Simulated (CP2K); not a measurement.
# C2ClF5 (chloropentafluoroethane): PM6

Aim: the energy difference between two shapes of C2ClF5 (chloropentafluoroethane) at PM6, from 2 runs. 

The calculation is run with CP2K 2026.2.

5 further runs of the same task are left out: 2 that didn't finish, 3 set aside as unsound or not needed.

### 1 The structure to begin with

C2ClF5: 8 atoms, total charge 0, spin state singlet. SMILES: `FC(F)(F)C(F)(F)Cl`. The coordinates come from a GFN2-xTB relaxation.

Bond lengths: F1–C2 1.328 Å, C2–F3 1.328 Å, C2–F4 1.329 Å, C2–C5 1.555 Å, C5–F6 1.336 Å, C5–F7 1.336 Å, C5–Cl8 1.775 Å. Some angles: F1–C2–F3 108.2°, F1–C2–F4 108.1°, F1–C2–C5 110.7°, F3–C2–F4 108.1°, F3–C2–C5 110.6°, F4–C2–C5 111.0°, C2–C5–F6 109.7°, C2–C5–F7 109.7°, C2–C5–Cl8 109.8°, F6–C5–F7 107.2°.

### 2 Energy and forces at PM6

Contents of molecule.xyz:

```xyz
8

F      0.470240    -1.646690    -0.370050
C      0.003890    -0.436910    -0.657940
F     -1.242830    -0.565730    -1.097540
F      0.739340     0.064730    -1.644160
C      0.050730     0.481910     0.595750
F     -0.399560     1.699220     0.278190
F      1.315610     0.622920     1.003320
Cl    -0.937410    -0.219460     1.892450
```

Contents of mol.inp:

```
&GLOBAL
  PROJECT mol
  RUN_TYPE ENERGY_FORCE
  PRINT_LEVEL MEDIUM
&END GLOBAL

&FORCE_EVAL
  METHOD QS
  &DFT
    CHARGE 0
    MULTIPLICITY 1
    &QS
      METHOD PM6
      EPS_DEFAULT 1.0E-10
      &SE
        &COULOMB
          CUTOFF [angstrom] 50
          RC_RANGE [angstrom] 0
        &END COULOMB
        &EXCHANGE
          CUTOFF [angstrom] 50
          RC_RANGE [angstrom] 0
        &END EXCHANGE
      &END SE
    &END QS
    &POISSON
      PERIODIC NONE
      POISSON_SOLVER ANALYTIC
    &END POISSON
    &SCF
      SCF_GUESS ATOMIC
      EPS_SCF 1.0E-06
      MAX_SCF 150
      &DIAGONALIZATION
        ALGORITHM STANDARD
      &END DIAGONALIZATION
      &MIXING
        METHOD DIRECT_P_MIXING
        ALPHA 0.4
      &END MIXING
    &END SCF
    ! extra output
    &PRINT
      &MOMENTS
        PERIODIC F
        REFERENCE COM
        MAX_MOMENT 1
      &END MOMENTS
      &MO ON
        ENERGIES T
        OCCUPATION_NUMBERS T
        NDIGITS 6
        &EACH
          QS_SCF 0
        &END EACH
        ADD_LAST NUMERIC
      &END MO
      &HIRSHFELD OFF
      &END HIRSHFELD
    &END PRINT
  &END DFT
  ! structure
  &SUBSYS
    &CELL
      ABC [angstrom] 10.6 11.3 11.5
      PERIODIC NONE
    &END CELL
    &TOPOLOGY
      COORD_FILE_NAME molecule.xyz
      COORD_FILE_FORMAT XYZ
      &CENTER_COORDINATES
      &END CENTER_COORDINATES
    &END TOPOLOGY
  &END SUBSYS
  &PRINT
    &FORCES ON
    &END FORCES
  &END PRINT
&END FORCE_EVAL
```

Run with:

```console
OMP_NUM_THREADS=1 cp2k.psmp -i mol.inp -o mol.out
```

The program printed:

```text
CP2K| version string:                                       CP2K version 2026.2
[...]
 GLOBAL| Method name                                                        CP2K
[...]
 GLOBAL| Run type                                                   ENERGY_FORCE
[...]
                             - Atoms:                                          8
[...]
                             - Spherical basis functions:                     37
[...]
 Number of electrons:                                                         50
[...]
     1 P_Mix/Diag. 0.40E+00    0.0     0.63304458       -98.6080526841 -9.86E+01
[...]
    19 DIIS/Diag.  0.15E-06    0.0     0.00000043      -104.9522675569 -4.97E-12
  *** SCF run converged in    19 steps ***
  Core-core repulsion energy [eV]:                           5995.75243831776334
  Core Hamiltonian energy [eV]:                             -4734.19540708253862
  Two-electron integral energy [eV]:                        -8234.90694068326957
  Electronic energy [eV]:                                   -8851.64887742417341
  Total energy [eV]:                                        -2855.89643910641098
  Atomic reference energy [eV]:                              2844.27430297588035
  Heat of formation [kcal/mol]:                              -268.01284738154726
[...]
 SE_DIPOLE| Moment [Debye]          0.10080545       0.00523145      -0.23108935
 SE_DIPOLE| Derivative [a.u.]       0.00000000       0.00000000       0.00000000
 ENERGY| Total FORCE_EVAL ( QS ) energy [hartree]           -104.952267556885857
 FORCES| Atomic forces [hartree/bohr]
 FORCES|   Atom     x               y               z               |f|
 FORCES|      1 -1.67276230E-03 -5.55911874E-03 -5.35535329E-03   7.89821143E-03
 FORCES|      2  3.72618269E-04  8.45131547E-03  1.15395423E-02   1.43082010E-02
 FORCES|      3 -1.05462469E-03 -5.93416696E-03 -5.13001612E-03   7.91477329E-03
 FORCES|      4  4.30544488E-04 -5.76457294E-03 -9.59976685E-03   1.12058553E-02
 FORCES|      5 -8.14268654E-03 -9.22522300E-03  5.93489433E-03   1.36612977E-02
 FORCES|      6  5.12604573E-03  1.03052856E-02  2.57742411E-03   1.17948451E-02
 FORCES|      7  5.31684943E-03  1.00724418E-02  2.65265089E-03   1.16944229E-02
 FORCES|      8 -3.75984378E-04 -2.34596123E-03 -2.61937539E-03   3.53638598E-03
 FORCES| Sum     1.49880108E-15 -4.32986980E-15  2.66453526E-15
 FORCES| Total atomic force                                       5.30037030E-15
[...]
```

Run time: 0.42 s. Hardware: 1 thread of Arm Neoverse N1, shared host; peak memory 0.14 GiB.

### 3 The distorted shape at the same level

Contents of molecule.xyz:

```xyz
8

F      0.470191    -1.527505    -0.383059
C      0.004042    -0.462234    -0.647059
F     -1.317299    -0.534862    -1.136335
F      0.685100     0.139092    -1.557327
C      0.067475     0.455975     0.550202
F     -0.316171     1.717326     0.159459
F      1.243688     0.594976     1.043073
Cl    -0.786974    -0.198998     1.897001
```

Contents of calc.inp:

```
&GLOBAL
 PROJECT_NAME calc
 RUN_TYPE ENERGY_FORCE
 PRINT_LEVEL MEDIUM
&END GLOBAL
&FORCE_EVAL
 METHOD Quickstep
 &DFT
  &QS
   METHOD PM6
   EPS_DEFAULT 1.0E-10
   &SE
    &COULOMB
     CUTOFF [angstrom] 50
     RC_RANGE [angstrom] 0
    &END COULOMB
    &EXCHANGE
     CUTOFF [angstrom] 50
     RC_RANGE [angstrom] 0
    &END EXCHANGE
   &END SE
  &END QS
  ! no periodic images
  &POISSON
   PERIODIC NONE
   POISSON_SOLVER ANALYTIC
  &END POISSON
  &SCF
   SCF_GUESS ATOMIC
   EPS_SCF 1.0E-06
   MAX_SCF 150
   &DIAGONALIZATION
    ALGORITHM STANDARD
   &END DIAGONALIZATION
   &MIXING
    METHOD DIRECT_P_MIXING
    ALPHA 0.4
   &END MIXING
  &END SCF
  &PRINT
   &MOMENTS
    PERIODIC F
    REFERENCE COM
    MAX_MOMENT 1
   &END MOMENTS
   &MO ON
    ENERGIES T
    OCCUPATION_NUMBERS T
    NDIGITS 6
    &EACH
     QS_SCF 0
    &END EACH
    ADD_LAST NUMERIC
   &END MO
   &HIRSHFELD OFF
   &END HIRSHFELD
  &END PRINT
 &END DFT
 &SUBSYS
  ! vacuum box
  &CELL
   ABC 10.6 11.2 11.5
   PERIODIC NONE
  &END CELL
  &TOPOLOGY
   COORD_FILE_NAME molecule.xyz
   COORD_FILE_FORMAT XYZ
   &CENTER_COORDINATES
   &END CENTER_COORDINATES
  &END TOPOLOGY
 &END SUBSYS
 ! extra output
 &PRINT
  &FORCES ON
  &END FORCES
 &END PRINT
&END FORCE_EVAL
```

Run with:

```console
OMP_NUM_THREADS=1 cp2k.psmp -i calc.inp -o calc.out
```

The program printed:

```text
CP2K| version string:                                       CP2K version 2026.2
[...]
 GLOBAL| Method name                                                        CP2K
[...]
 GLOBAL| Run type                                                   ENERGY_FORCE
[...]
                             - Atoms:                                          8
[...]
                             - Spherical basis functions:                     37
[...]
 Number of electrons:                                                         50
[...]
     1 P_Mix/Diag. 0.40E+00    0.0     0.62773347       -98.4096862600 -9.84E+01
[...]
    20 DIIS/Diag.  0.15E-06    0.0     0.00000021      -104.9037919915 -5.63E-12
  *** SCF run converged in    20 steps ***
  Core-core repulsion energy [eV]:                           6109.65140753262040
  Core Hamiltonian energy [eV]:                             -4738.56255775071895
  Two-electron integral energy [eV]:                        -8451.33240334064976
  Electronic energy [eV]:                                   -8964.22875942104292
  Total energy [eV]:                                        -2854.57735188842344
  Atomic reference energy [eV]:                              2844.27430297588035
  Heat of formation [kcal/mol]:                              -237.59397108662503
[...]
 SE_DIPOLE| Moment [Debye]         -0.21720959       0.64702940      -0.27019756
 SE_DIPOLE| Derivative [a.u.]       0.00000000       0.00000000       0.00000000
 ENERGY| Total FORCE_EVAL ( QS ) energy [hartree]           -104.903791991477391
 FORCES| Atomic forces [hartree/bohr]
 FORCES|   Atom     x               y               z               |f|
 FORCES|      1  5.73598413E-02 -1.77774731E-01  2.82323319E-02   1.88920806E-01
 FORCES|      2 -1.23092741E-01  1.28839469E-01 -2.77882663E-02   1.80343060E-01
 FORCES|      3  4.61465407E-02 -7.46041791E-03  1.48755914E-02   4.90555223E-02
 FORCES|      4  2.96773862E-02  2.14991482E-02 -6.57421803E-02   7.52661604E-02
 FORCES|      5 -5.73271539E-02  3.77591303E-02  7.07745851E-03   6.90090206E-02
 FORCES|      6  3.28320820E-03 -1.33782532E-02  1.26986477E-02   1.87353348E-02
 FORCES|      7  8.44282649E-02  2.29090228E-02  9.06813382E-03   8.79499079E-02
 FORCES|      8 -4.04753467E-02 -1.23933679E-02  2.15782832E-02   4.75128568E-02
 FORCES| Sum     5.82867088E-16 -4.44089210E-16 -3.33066907E-16
 FORCES| Total atomic force                                       8.04911693E-16
[...]
```

Run time: 0.42 s. Hardware: 1 thread of Arm Neoverse N1, shared host; peak memory 0.14 GiB.

### 4 What came out

At PM6:

| quantity | value |
| --- | --- |
| first shape: total energy | -104.95227 Eh |
| first shape: dipole moment | 0.25 D |
| first shape: HOMO energy | -12.13 eV |
| first shape: heat of formation at this unrelaxed shape | -268.0 kcal/mol |
| first shape: largest force on an atom | 0.736 eV/Å |
| distorted shape: total energy | -104.90379 Eh |
| distorted shape: dipole moment | 0.73 D |
| distorted shape: HOMO energy | -12.09 eV |
| distorted shape: heat of formation at this unrelaxed shape | -237.6 kcal/mol |
| distorted shape: largest force on an atom | 9.715 eV/Å |
| energy change with the atoms displaced | 1.319 eV |

**Reading.** With the atoms displaced the energy rises by 1.32 eV (30 kcal/mol). The first shape isn't relaxed at this level, so the change isn't measured from a minimum. The largest force (first shape) is 0.74 eV/Å: the shape isn't a stationary point for this species at this level.
